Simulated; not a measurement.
# HfGe3W2: a trial structure relaxed

Where does this trial cell of HfGe3W2 go when cell and atoms are let free?

Computed with an electronic-structure code (DFT PBE, scalar-relativistic, plane waves, PAW, unless a step's input says otherwise).

2 further runs of the same task are left out: 1 that didn't finish, 1 set aside as unsound or not needed.

### 1 The system as given

The structure is hexagonal, space group P6/mmm (No. 191). Conventional cell: a = 5.762 Å, b = 5.762 Å, c = 3.614 Å, α = 90.00°, β = 90.00°, γ = 120.00°. Around Hf (site symmetry 6/mmm) lie 6 W at 3.33 Å and 12 Ge at 3.40 Å and 2 Hf at 3.61 Å. Ge (site symmetry mmm) has 4 W at 2.46 Å in its first shell of neighbours. W (site symmetry -6m2) is surrounded by 6 Ge at 2.46 Å.

As a file:

```cif
data_structure
_symmetry_space_group_name_H-M 'P 1'
_symmetry_Int_Tables_number 1
_cell_length_a 5.7621
_cell_length_b 5.7621
_cell_length_c 3.6144
_cell_angle_alpha 90.000
_cell_angle_beta 90.000
_cell_angle_gamma 120.000
_cell_volume 103.93
loop_
_atom_site_label
_atom_site_type_symbol
_atom_site_fract_x
_atom_site_fract_y
_atom_site_fract_z
_atom_site_occupancy
Hf1 Hf 0.00000 0.00000 0.00000 1
Ge1 Ge 0.50000 0.00000 0.50000 1
Ge2 Ge 0.50000 0.50000 0.50000 1
Ge3 Ge 0.00000 0.50000 0.50000 1
W1 W 0.33333 0.66667 0.00000 1
W2 W 0.66667 0.33333 0.00000 1
```

A structure generator made this guess: species swapped into a database cell of HfCo3B2 (P6/mmm, No. 191), with Ge on the Co sites and W on the B sites. Lengths come from tabulated atomic sizes and are only a guess.

### 2 A first look at the guess

input.yaml

```yaml
crystal:
  lattice:
    - [5.7620873, 0.0, 0.0]
    - [-2.88104365, 4.99011398, 0.0]
    - [0.0, 0.0, 3.61440124]
  atoms:
    - { symbol: Hf, position: [0.0, 0.0, 0.0] }
    - { symbol: Ge, position: [0.5, 0.0, 0.5] }
    - { symbol: Ge, position: [0.5, 0.5, 0.5] }
    - { symbol: Ge, position: [0.0, 0.5, 0.5] }
    - { symbol: W, position: [0.33333333, 0.66666667, 0.0] }
    - { symbol: W, position: [0.66666667, 0.33333333, 0.0] }
basis:
  ecutwfc: 420
kpoints:
  mp_grid: { grid: [3, 3, 6] }
hamiltonian:
  xc: pbe
scf:
  occupations: { method: gaussian, width: 0.1 }
  lower_state_search: "off"
output:
  forces: true
  stress: true
  eigenvalues: true
```

Started as:

```console
> dft run input.yaml --threads 1 --pin off --max-ram 2560MiB --backend cpu --events-out ev --progress --plain --runs-dir out
```

Standard output, cut to the lines that bear on the results:

```text
[...]
SCF converged after 8 iterations
Free energy (F): -49372.293923 eV
[...]
E sigma→0 (E₀):  -49372.275623 eV
Entropy (-TS):   -0.036600 eV (-6.100 meV/atom)
Fermi energy:    17.583729 eV
[...]
--- Forces (eV/Å), atoms counted from 1 ---
  atom   1  Hf    -0.00000000     0.00000000     0.00000000
  atom   2  Ge    -0.00000000     0.00000000     0.00000000
  atom   3  Ge    -0.00000000     0.00000000     0.00000000
  atom   4  Ge     0.00000000     0.00000000     0.00000000
  atom   5  W      0.00000000     0.00000000    -0.00000000
  atom   6  W      0.00000000    -0.00000000     0.00000000
[...]
--- Stress (GPa, compression-positive) ---
        4.422956      -0.000000      -0.000000
       -0.000000       4.422956       0.000000
       -0.000000       0.000000      31.811662
  P = ⅓ Tr σ = 13.5525 GPa (135.525 kbar)
--- Band table (eV; the first three rows and the last of 12) ---
[...]
```

It took 5.5 s on 1 thread of Arm Neoverse V1, shared host; peak memory 0.39 GiB.

From the probe: pressure 13.6 GPa, largest force 0.00 eV/Å, gap on this mesh none (metal). A cheap, loose relaxation comes first.

(Part 1 of 4 ends here.)
